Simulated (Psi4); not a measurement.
**MP2/6-31G(d) (spherical functions) run of C3H7B (SMILES C=CBC)**

What is the energy change on altering one bond length of C3H7B at MP2/6-31G* (spherical functions)? 

Program for the calculation: Psi4 1.11.

1 further run of the same task is left out (set aside as unsound or not needed).

## 1. Starting point

The species is C3H7B (11 atoms), meant as a singlet with charge 0. As SMILES, `C=CBC`. The coordinates come from a PBE0-D4/def2-TZVP relaxation. This is one conformer, not always the lowest.

Bond lengths: C1–C2 1.337 Å, C2–B3 1.544 Å, B3–C4 1.560 Å, C1–H5 1.087 Å, C1–H6 1.087 Å, C2–H7 1.091 Å, B3–H8 1.203 Å, C4–H9 1.098 Å, C4–H10 1.090 Å, C4–H11 1.098 Å. Some angles: C1–C2–B3 121.1°, C2–B3–C4 121.9°, C1–C2–H7 117.6°, B3–C2–H7 121.2°, C2–C1–H5 123.0°, C2–C1–H6 120.6°, C2–B3–H8 116.7°, C4–B3–H8 121.5°, B3–C4–H9 109.7°, B3–C4–H10 115.5°.

## 2. A single-point energy at MP2/6-31G(d) (spherical functions)

Contents of calc.in:

```
memory 2.2 GB

molecule molecule1 {
  0 1
  C     -1.811200     0.396800     0.970100
  C     -0.942800    -0.124700     0.097600
  B      0.556800     0.239600     0.148600
  C      1.587000    -0.368900    -0.853000
  H     -2.871700     0.158400     0.964800
  H     -1.475800     1.092700     1.734300
  H     -1.331100    -0.818800    -0.648500
  H      0.894500     1.017600     1.001800
  H      1.279900    -0.144300    -1.882900
  H      2.618100    -0.040700    -0.722200
  H      1.561700    -1.464800    -0.790200
  symmetry c1
}

set {
  basis 6-31G*
  puream true
  e_convergence 1e-09
  d_convergence 1e-08
  scf_type pk
  num_frozen_docc 4
  mp2_type conv
}

e, wfn = energy('mp2', return_wfn=True)
```

The run is started by

```console
psi4 calc.in calc.out -n 1
```

calc.out:

```text
[...]
  Running in c1 symmetry.
[...]
  Nuclear repulsion =   98.722250610762131
[...]
  Multiplicity = 1
[...]
  Nalpha       = 15
  Nbeta        = 15
[...]
    Number of basis functions: 70
[...]
   @RHF iter   1:  -142.24139152265414   -1.04375e+00   5.39115e-03 ADIIS/DIIS
[...]
   @RHF iter  12:  -142.33822289751581   -1.59162e-12   2.87766e-09 DIIS
[...]
    Orbital Energies [Eh]
    ---------------------
    Doubly Occupied:
       1A    -11.243273     2A    -11.201844     3A    -11.185574
       4A     -7.577606     5A     -1.034403     6A     -0.941585
       7A     -0.787157     8A     -0.668697     9A     -0.602536
      10A     -0.572614    11A     -0.538004    12A     -0.528143
      13A     -0.457697    14A     -0.443807    15A     -0.378427
[...]
  @RHF Final Energy:  -142.33822289751581
   => Energetics <=
    Nuclear Repulsion Energy =             98.7222506107621314
    One-Electron Energy =                -385.7982174712760752
    Two-Electron Energy =                 144.7377439629981666
    Total Energy =                       -142.3382228975158057
[...]
 Multipole Moments:
 ------------------------------------------------------------------------------------
     Multipole            Electronic (a.u.)      Nuclear  (a.u.)        Total (a.u.)
 ------------------------------------------------------------------------------------
 L = 1.  Multiply by 2.5417464519 to convert [e a0] to [Debye]
 Dipole X            :         -1.1465641            0.8485777           -0.2979864
 Dipole Y            :          0.4770799           -0.5481407           -0.0710608
 Dipole Z            :          0.8598194           -0.8643149           -0.0044955
 Magnitude           :                                                    0.3063751
[...]
	SCS-MP2 Total Energy (a.u.)        :  -142.78946143527205
	SOS-MP2 Total Energy (a.u.)        :  -142.75529280205686
	SCSN-MP2 Total Energy (a.u.)       :  -142.51863328089198
[...]
	SOS-PI-MP2 Total Energy (a.u.)     :  -142.82480445281371
[...]
	MP2 Total Energy (a.u.)            :  -142.78828705094557
[...]
```

Wall time 5.1 s (1 thread of Intel Xeon Platinum 8259CL at 2.50GHz (Skylake/Cascade Lake), shared host); peak memory 0.29 GiB.

## 3. The distorted shape

Contents of job.json:

```json
{
  "schema_name": "qcschema_input",
  "schema_version": 1,
  "molecule": {
    "schema_name": "qcschema_molecule",
    "schema_version": 2,
    "symbols": ["C", "C", "B", "C", "H", "H", "H", "H", "H", "H", "H"],
    "geometry": [-3.33563117, 0.68618601, 2.12512364, -1.694593, -0.29930616, 0.4763376, 1.13924029, 0.38912107, 0.57271363, 3.08603615, -0.76077728, -1.32003606, -5.33968573, 0.2356753, 2.11510809, -2.70181703, 2.00124642, 3.56925234, -2.42837366, -1.61096507, -0.93358707, 1.7774008, 1.85932799, 2.18502796, 2.41866047, -0.27268748, -3.55816532, 5.03453275, -0.14056917, -1.07285988, 3.03822607, -2.83172814, -1.20136126],
    "molecular_charge": 0,
    "molecular_multiplicity": 1,
    "fix_symmetry": "c1",
    "fix_com": true,
    "fix_orientation": true
  },
  "driver": "energy",
  "model": {
    "method": "mp2",
    "basis": "6-31G*"
  },
  "keywords": {
    "reference": "rhf",
    "puream": true,
    "e_convergence": 1e-09,
    "d_convergence": 1e-08,
    "scf_type": "pk",
    "num_frozen_docc": 4,
    "mp2_type": "conv"
  }
}
```

The run is started by

```console
psi4 --qcschema job.json -n 1 --memory 2200MB
```

stdout:

```text
[...]
  Running in c1 symmetry.
[...]
  Nuclear repulsion =   98.188331212326673
[...]
  Multiplicity = 1
[...]
  Nalpha       = 15
  Nbeta        = 15
[...]
    Number of basis functions: 70
[...]
   @RHF iter   1:  -142.22563498487153   -1.12268e+00   5.33045e-03 DIIS/ADIIS
[...]
   @RHF iter  12:  -142.32437715340049   -2.07478e-12   3.35003e-09 DIIS
[...]
    Orbital Energies [Eh]
    ---------------------
    Doubly Occupied:
       1A    -11.243219     2A    -11.205305     3A    -11.201982
       4A     -7.579347     5A     -1.034369     6A     -0.929726
       7A     -0.786634     8A     -0.668402     9A     -0.602920
      10A     -0.571609    11A     -0.531649    12A     -0.510603
      13A     -0.458462    14A     -0.442296    15A     -0.378038
[...]
  @RHF Final Energy:  -142.32437715340049
   => Energetics <=
    Nuclear Repulsion Energy =             98.1883312123266734
    One-Electron Energy =                -384.7362938229334191
    Two-Electron Energy =                 144.2235854572062692
    Total Energy =                       -142.3243771534004907
[...]
 Multipole Moments:
 ------------------------------------------------------------------------------------
     Multipole            Electronic (a.u.)      Nuclear  (a.u.)        Total (a.u.)
 ------------------------------------------------------------------------------------
 L = 1.  Multiply by 2.5417464519 to convert [e a0] to [Debye]
 Dipole X            :          3.8932584           -4.1699830           -0.2767246
 Dipole Y            :          0.9704424           -1.0574794           -0.0870370
 Dipole Z            :        -11.6052382           11.6555341            0.0502959
 Magnitude           :                                                    0.2944175
[...]
	SCS-MP2 Total Energy (a.u.)        :  -142.77751805300525
	SOS-MP2 Total Energy (a.u.)        :  -142.74337957728258
	SCSN-MP2 Total Energy (a.u.)       :  -142.50462830521630
[...]
	SOS-PI-MP2 Total Energy (a.u.)     :  -142.81321331459625
[...]
	MP2 Total Energy (a.u.)            :  -142.77596126713698
[...]
```

The result, in JSON:

```text
{
 "driver": "energy",
 "model": {
  "method": "mp2",
  "basis": "6-31G*"
 },
 "success": true,
 "return_result": -142.77596126713698,
 "properties": {
  "calcinfo_nbasis": 70,
  "calcinfo_nmo": 70,
  "calcinfo_nalpha": 15,
  "calcinfo_nbeta": 15,
  "calcinfo_natom": 11,
  "nuclear_repulsion_energy": 98.18833121232667,
  "return_energy": -142.77596126713698,
  "scf_one_electron_energy": -384.7362938229334,
  "scf_two_electron_energy": 144.22358545720627,
  "scf_dipole_moment": [-0.27672464718808376, -0.08703698241456981, 0.05029589244510824],
  "scf_total_energy": -142.3243771534005,
  "scf_iterations": 12,
  "mp2_same_spin_correlation_energy": -0.10241542716807857,
  "mp2_opposite_spin_correlation_energy": -0.3491686865684104,
  "mp2_singles_energy": 0.0,
  "mp2_doubles_energy": -0.451584113736489,
  "mp2_correlation_energy": -0.4515841137364873,
  "mp2_total_energy": -142.77596126713698
 }
}
```

Run time: 5.4 s. Hardware: 1 thread of Intel Xeon Platinum 8259CL at 2.50GHz (Skylake/Cascade Lake), shared host; peak memory 0.29 GiB.

## 4. Summary of results

At MP2/6-31G* (spherical functions), 4 core orbitals frozen:

| quantity | value |
| --- | --- |
| first shape: total energy | -142.78829 Eh |
| first shape: HOMO energy (Hartree–Fock orbitals) | -10.30 eV |
| first shape: LUMO energy (Hartree–Fock orbitals) | 2.62 eV |
| first shape: HOMO–LUMO gap (Hartree–Fock orbitals) | 12.92 eV |
| first shape: correlation energy (4 core orbitals frozen) | -450.1 mEh |
| distorted shape: total energy | -142.77596 Eh |
| distorted shape: HOMO energy (Hartree–Fock orbitals) | -10.29 eV |
| distorted shape: LUMO energy (Hartree–Fock orbitals) | 2.57 eV |
| distorted shape: HOMO–LUMO gap (Hartree–Fock orbitals) | 12.86 eV |
| distorted shape: correlation energy (4 core orbitals frozen) | -451.6 mEh |
| energy change with the C4–H9 bond stretched from 1.098 to 1.263 Å | 0.335 eV |

What this shows: With the C4–H9 bond stretched from 1.098 to 1.263 Å the energy rises by 0.34 eV (32.4 kJ/mol). The first shape isn't relaxed at this level, so the change isn't measured from a minimum.
